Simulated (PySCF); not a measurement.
# SeO₂F₂: NMR shieldings, spin-spin couplings, relativistic core levels, part 2 of 2

PySCF 2.14.0. Atoms count from 0.

## (8) NMR shieldings: PBE0/pcJ-1 Se:dyall-v2z, spin-free

Job settings and geometry (Å):

```
{"job": {"kind": "hnmr", "xc": "PBE0", "basis": {"default": "pcJ-1", "Se": "dyall-v2z"}, "rel": "sf"}, "charge": 0, "multiplicity": 1}
O      0.188900    -1.264540    -1.089265
Se     0.018413    -0.188066     0.048414
O     -0.066213    -0.445023     1.600398
F     -1.292538     0.826999    -0.382434
F      1.185581     1.037200    -0.215020
```

Method: PBE0/pcJ-1 Se:dyall-v2z GIAO NMR shielding, spin-free X2C, Gaussian nuclei, gas phase.

What it wrote:

```text
spin-free SCF
coarse grid: 28296 points
cycle   1  E = -2779.2654670369  dE =  1.196e+00  |g| = 1.312e+00  |ddm| = 2.677e+00
cycle   2  E = -2778.3874530248  dE =  8.780e-01  |g| = 2.673e+00  |ddm| = 2.585e+00
cycle   3  E = -2779.5389776921  dE = -1.152e+00  |g| = 4.158e-01  |ddm| = 1.780e+00
cycle   4  E = -2779.5625812689  dE = -2.360e-02  |g| = 1.631e-01  |ddm| = 2.982e-01
cycle   5  E = -2779.5664993077  dE = -3.918e-03  |g| = 3.160e-02  |ddm| = 8.381e-02
cycle   6  E = -2779.5665605628  dE = -6.126e-05  |g| = 5.812e-03  |ddm| = 1.229e-02
cycle   7  E = -2779.5665667024  dE = -6.140e-06  |g| = 6.755e-04  |ddm| = 4.120e-03
final grid: 58704 points
cycle   8  E = -2779.5666814137  dE = -8.086e-09  |g| = 1.214e-03  |ddm| = 1.023e-03
cycle   9  E = -2779.5666806696  dE =  7.441e-07  |g| = 2.340e-03  |ddm| = 1.945e-03
cycle  10  E = -2779.5666816106  dE = -9.410e-07  |g| = 1.953e-04  |ddm| = 1.447e-03
cycle  11  E = -2779.5666816153  dE = -4.703e-09  |g| = 9.411e-05  |ddm| = 1.496e-04
converged SCF energy = -2779.5666816153
check of the scalar solution
cycle   1  E = -2779.5666816153  dE = -2.780e+03  |FDS-SDF| = 9.411e-05
cycle   2  E = -2779.5666816139  dE =  1.355e-09  |FDS-SDF| = 1.335e-04
cycle   3  E = -2779.5666816163  dE = -2.340e-09  |FDS-SDF| = 2.408e-05
converged, E = -2779.5666816163

Field gradients (au) and densities at the nuclei (bohr^-3)
atom        Vxx        Vyy        Vzz        centre      nuclear mean
  0 O     -0.8553    -1.2007     2.0560        311.935        311.925
  1 Se     1.0440     1.8066    -2.8507      36597.377      36549.133
  2 O     -0.8547    -1.2008     2.0555        311.934        311.924
  3 F     -1.2670    -1.4012     2.6682        449.926        449.907
  4 F     -1.2663    -1.4008     2.6671        449.926        449.906
without picture change
  1 Se                          -2.9585                     58346.983

Core orbital energies (eV)
atom   shell        mean    spread
  1 Se 1s       -12558.290   0.000
  1 Se 2s        -1634.129   0.000
  1 Se 3s         -228.887   0.000
  1 Se 4s          -31.020   0.000
  1 Se 2p        -1436.911   0.093
  1 Se 3p         -166.611   0.177
  1 Se 3d          -63.723   0.161

Shielding tensors (ppm)
atom      isotropic    diamagn.    paramagn.     s11        s22        s33       span
  0 O       -60.69      396.78     -457.47    -197.60    -133.95     149.49     347.10
  1 Se      726.82     3004.99    -2278.18     290.32     293.35    1596.77    1306.45
  2 O       -60.58      396.80     -457.38    -197.41    -133.73     149.39     346.81
  3 F        66.45      473.79     -407.34     -96.43     -70.08     365.86     462.30
  4 F        66.81      473.78     -406.97     -95.87     -69.43     365.73     461.60
```

Run time: 18 s. Hardware: 1 thread of Arm Neoverse V2, shared host; peak memory 0.93 GiB.

## (9) Spin-spin couplings: PBE0/pcJ-1 Se:dyall-v2z, spin-free

Job settings and geometry (Å):

```
{"job": {"kind": "hj", "xc": "PBE0", "basis": {"default": "pcJ-1", "Se": "dyall-v2z"}, "rel": "sf", "atoms": [1]}, "charge": 0, "multiplicity": 1}
O      0.188900    -1.264540    -1.089265
Se     0.018413    -0.188066     0.048414
O     -0.066213    -0.445023     1.600398
F     -1.292538     0.826999    -0.382434
F      1.185581     1.037200    -0.215020
```

With the program's defaults for keys left out, this is: PBE0/pcJ-1 Se:dyall-v2z indirect spin-spin coupling, X2C without spin-orbit coupling, Gaussian nuclei, gas phase.

What it wrote:

```text
spin-free SCF
coarse grid: 28296 points
cycle   1  E = -2779.2654670369  dE =  1.196e+00  |g| = 1.312e+00  |ddm| = 2.677e+00
cycle   2  E = -2778.3874530248  dE =  8.780e-01  |g| = 2.673e+00  |ddm| = 2.585e+00
cycle   3  E = -2779.5389776921  dE = -1.152e+00  |g| = 4.158e-01  |ddm| = 1.780e+00
cycle   4  E = -2779.5625812689  dE = -2.360e-02  |g| = 1.631e-01  |ddm| = 2.982e-01
cycle   5  E = -2779.5664993077  dE = -3.918e-03  |g| = 3.160e-02  |ddm| = 8.381e-02
cycle   6  E = -2779.5665605628  dE = -6.126e-05  |g| = 5.812e-03  |ddm| = 1.229e-02
cycle   7  E = -2779.5665667024  dE = -6.140e-06  |g| = 6.755e-04  |ddm| = 4.120e-03
final grid: 58704 points
cycle   8  E = -2779.5666814137  dE = -8.086e-09  |g| = 1.214e-03  |ddm| = 1.023e-03
cycle   9  E = -2779.5666806696  dE =  7.441e-07  |g| = 2.340e-03  |ddm| = 1.945e-03
cycle  10  E = -2779.5666816106  dE = -9.410e-07  |g| = 1.953e-04  |ddm| = 1.447e-03
cycle  11  E = -2779.5666816153  dE = -4.703e-09  |g| = 9.411e-05  |ddm| = 1.496e-04
converged SCF energy = -2779.5666816153
two-component SCF
cycle   1  E = -2779.5666816159  dE = -2.780e+03  |FDS-SDF| = 9.411e-05
cycle   2  E = -2779.5666816146  dE =  1.324e-09  |FDS-SDF| = 1.335e-04
cycle   3  E = -2779.5666816169  dE = -2.333e-09  |FDS-SDF| = 2.408e-05
converged, E = -2779.5666816169

Indirect spin-spin couplings
  i        j     bonds      J/Hz   K/1e19 T2/J   anisotropy/Hz
  1  77Se   0  17O    1      514.18    -1647.57      -544.9
  1  77Se   2  17O    1      514.07    -1647.22      -544.9
  1  77Se   3  19F    1    -1625.89     -750.61       337.0
  1  77Se   4  19F    1    -1628.00     -751.58       337.9
```

Run time: 40 s. Hardware: 1 thread of Arm Neoverse V2, shared host; peak memory 0.74 GiB.

## (10) NMR shieldings: PBE0/pcJ-1 Se:dyall-v2z (no two-electron spin-orbit screening), spin–orbit

Job settings and geometry (Å):

```
{"job": {"kind": "hnmr", "xc": "PBE0", "basis": {"default": "pcJ-1", "Se": "dyall-v2z"}, "rel": "so", "snso": false}, "charge": 0, "multiplicity": 1}
O      0.188900    -1.264540    -1.089265
Se     0.018413    -0.188066     0.048414
O     -0.066213    -0.445023     1.600398
F     -1.292538     0.826999    -0.382434
F      1.185581     1.037200    -0.215020
```

Method: PBE0/pcJ-1 Se:dyall-v2z GIAO NMR shielding, X2C with spin-orbit coupling, one-electron part alone, Gaussian nuclei, gas phase.

What it wrote:

```text
spin-free SCF
coarse grid: 28296 points
cycle   1  E = -2779.2654670369  dE =  1.196e+00  |g| = 1.312e+00  |ddm| = 2.677e+00
cycle   2  E = -2778.3874530248  dE =  8.780e-01  |g| = 2.673e+00  |ddm| = 2.585e+00
cycle   3  E = -2779.5389776921  dE = -1.152e+00  |g| = 4.158e-01  |ddm| = 1.780e+00
cycle   4  E = -2779.5625812689  dE = -2.360e-02  |g| = 1.631e-01  |ddm| = 2.982e-01
cycle   5  E = -2779.5664993077  dE = -3.918e-03  |g| = 3.160e-02  |ddm| = 8.381e-02
cycle   6  E = -2779.5665605628  dE = -6.126e-05  |g| = 5.812e-03  |ddm| = 1.229e-02
cycle   7  E = -2779.5665667024  dE = -6.140e-06  |g| = 6.755e-04  |ddm| = 4.120e-03
final grid: 58704 points
cycle   8  E = -2779.5666814137  dE = -8.086e-09  |g| = 1.214e-03  |ddm| = 1.023e-03
cycle   9  E = -2779.5666806696  dE =  7.441e-07  |g| = 2.340e-03  |ddm| = 1.945e-03
cycle  10  E = -2779.5666816106  dE = -9.410e-07  |g| = 1.953e-04  |ddm| = 1.447e-03
cycle  11  E = -2779.5666816153  dE = -4.703e-09  |g| = 9.411e-05  |ddm| = 1.496e-04
converged SCF energy = -2779.5666816153
two-component SCF
cycle   1  E = -2779.5041492048  dE = -2.780e+03  |FDS-SDF| = 2.063e+01
cycle   2  E = -2779.6395588755  dE = -1.354e-01  |FDS-SDF| = 9.367e-02
cycle   3  E = -2779.6396701258  dE = -1.113e-04  |FDS-SDF| = 3.951e-03
cycle   4  E = -2779.6396748918  dE = -4.766e-06  |FDS-SDF| = 2.301e-03
cycle   5  E = -2779.6396755897  dE = -6.979e-07  |FDS-SDF| = 1.104e-03
cycle   6  E = -2779.6396759754  dE = -3.857e-07  |FDS-SDF| = 5.898e-04
cycle   7  E = -2779.6396760749  dE = -9.950e-08  |FDS-SDF| = 1.992e-04
cycle   8  E = -2779.6396761030  dE = -2.801e-08  |FDS-SDF| = 1.260e-04
cycle   9  E = -2779.6396761086  dE = -5.687e-09  |FDS-SDF| = 4.047e-05
converged, E = -2779.6396761086

Field gradients (au) and densities at the nuclei (bohr^-3)
atom        Vxx        Vyy        Vzz        centre      nuclear mean
  0 O     -0.8556    -1.2010     2.0567        311.935        311.925
  1 Se     1.0442     1.8060    -2.8503      36600.288      36552.044
  2 O     -0.8550    -1.2012     2.0562        311.935        311.924
  3 F     -1.2670    -1.4012     2.6682        449.926        449.907
  4 F     -1.2663    -1.4008     2.6671        449.926        449.906
without picture change
  1 Se                          -2.9580                     58346.482

Core orbital energies (eV)
atom   shell        mean    spread
  1 Se 1s       -12558.118   0.000
  1 Se 2s        -1634.093   0.000
  1 Se 3s         -228.879   0.000
  1 Se 4s          -31.018   0.000
  1 Se 2p1/2     -1466.659   0.000
  1 Se 2p3/2     -1422.399   0.056
  1 Se 3p1/2      -170.868   0.000
  1 Se 3p3/2      -164.535   0.108
  1 Se 3d3/2       -64.475   0.082
  1 Se 3d5/2       -63.217   0.105

Shielding tensors (ppm)
atom      isotropic    diamagn.    paramagn.     s11        s22        s33       span
  0 O       -49.75      394.64     -444.39    -182.35    -121.82     154.92     337.26
  1 Se     1008.98     2866.88    -1857.90     586.06     588.52    1852.36    1266.30
  2 O       -49.65      394.66     -444.31    -182.16    -121.60     154.82     336.98
  3 F        78.40      470.70     -392.30     -82.63     -56.10     373.94     456.57
  4 F        78.76      470.69     -391.93     -82.07     -55.45     373.82     455.89
```

Wall time 58 s (1 thread of Arm Neoverse V2, shared host); peak memory 1.1 GiB.

Key values:

```csv
quantity,value
energy from spin-orbit coupling,-0.0730 Eh
```

## (11) Shieldings side by side

```csv
run,Se1,O0,O2,F3,F4,time
"step 3, PBE0/pcJ-1 Se:dyall-v2z, spin–orbit",998.5,-50.4,-50.3,77.5,77.9,58 s
"step 6, PBE0/pcJ-1 Se:dyall-v2z, non-relativistic",775.3,-25.0,-24.9,88.7,89.1,16 s
"step 8, PBE0/pcJ-1 Se:dyall-v2z, spin-free",726.8,-60.7,-60.6,66.5,66.8,18 s
"step 10, PBE0/pcJ-1 Se:dyall-v2z (no two-electron spin-orbit screening), spin–orbit (one-electron part alone)",1009.0,-49.7,-49.6,78.4,78.8,58 s
```

## (12) What came out

What follows sums up all 2 parts.

```
                                                                                                                                       quantity                                                 value
                                                                                                                                    point group                                                   C2v
                                                                                                           rotational constants (main isotopes)                                  4.12, 4.08, 3.93 GHz
                                                                  energy from spin-orbit coupling (step 3, PBE0/pcJ-1 Se:dyall-v2z, spin–orbit)                                            -0.0642 Eh
                                                                                       shieldings (step 3, PBE0/pcJ-1 Se:dyall-v2z, spin–orbit)   O0 -50.4, Se1 998.5, O2 -50.3, F3 77.5, F4 77.9 ppm
                                                                                                          surface potential, least and greatest                                    -0.54 V and 2.43 V
                                                                  energy from spin-orbit coupling (step 4, PBE0/pcJ-1 Se:dyall-v2z, spin–orbit)                                            -0.0642 Eh
                                                                         largest reduced coupling (step 4, PBE0/pcJ-1 Se:dyall-v2z, spin–orbit)             Se1–O0: J = 508.9 Hz, K = -1631·10¹⁹ T²/J
                                                                         Se1 3d5/2 binding energy (step 5, PBE0/pcJ-1 Se:dyall-v2z, spin–orbit)                                69.1 eV, 3d3/2 70.0 eV
                                                                  energy from spin-orbit coupling (step 5, PBE0/pcJ-1 Se:dyall-v2z, spin–orbit)                                            -0.0642 Eh
                                                                                 shieldings (step 6, PBE0/pcJ-1 Se:dyall-v2z, non-relativistic)   O0 -25.0, Se1 775.3, O2 -24.9, F3 88.7, F4 89.1 ppm
                                                                   largest reduced coupling (step 7, PBE0/pcJ-1 Se:dyall-v2z, non-relativistic)             Se1–O0: J = 466.0 Hz, K = -1493·10¹⁹ T²/J
                                                                                        shieldings (step 8, PBE0/pcJ-1 Se:dyall-v2z, spin-free)   O0 -60.7, Se1 726.8, O2 -60.6, F3 66.5, F4 66.8 ppm
                                                                          largest reduced coupling (step 9, PBE0/pcJ-1 Se:dyall-v2z, spin-free)             Se1–O0: J = 514.2 Hz, K = -1648·10¹⁹ T²/J
energy from spin-orbit coupling (step 10, PBE0/pcJ-1 Se:dyall-v2z (no two-electron spin-orbit screening), spin–orbit (one-electron part alone))                                            -0.0730 Eh
                     shieldings (step 10, PBE0/pcJ-1 Se:dyall-v2z (no two-electron spin-orbit screening), spin–orbit (one-electron part alone))  O0 -49.7, Se1 1009.0, O2 -49.6, F3 78.4, F4 78.8 ppm
```

**Reading.** Over 5 steps the energy fell by 0.285 eV; of the close pairs, Se1–O2 changed most, 1.515 to 1.575 Å. No frequency check was run at this level, so the end point may be a saddle. In step 3, Se1 has the widest tensor, 1274 ppm. At PBE0/dyall-v2z+pcJ-1, counted by nearest atom on the grid, the HOMO lies on O0, O2 about 47 % each, the LUMO on Se1 27 %; O0, O2 about 21 % each. Se1 moves most between the runs, by 282 ppm; the labels say what changes from run to run.
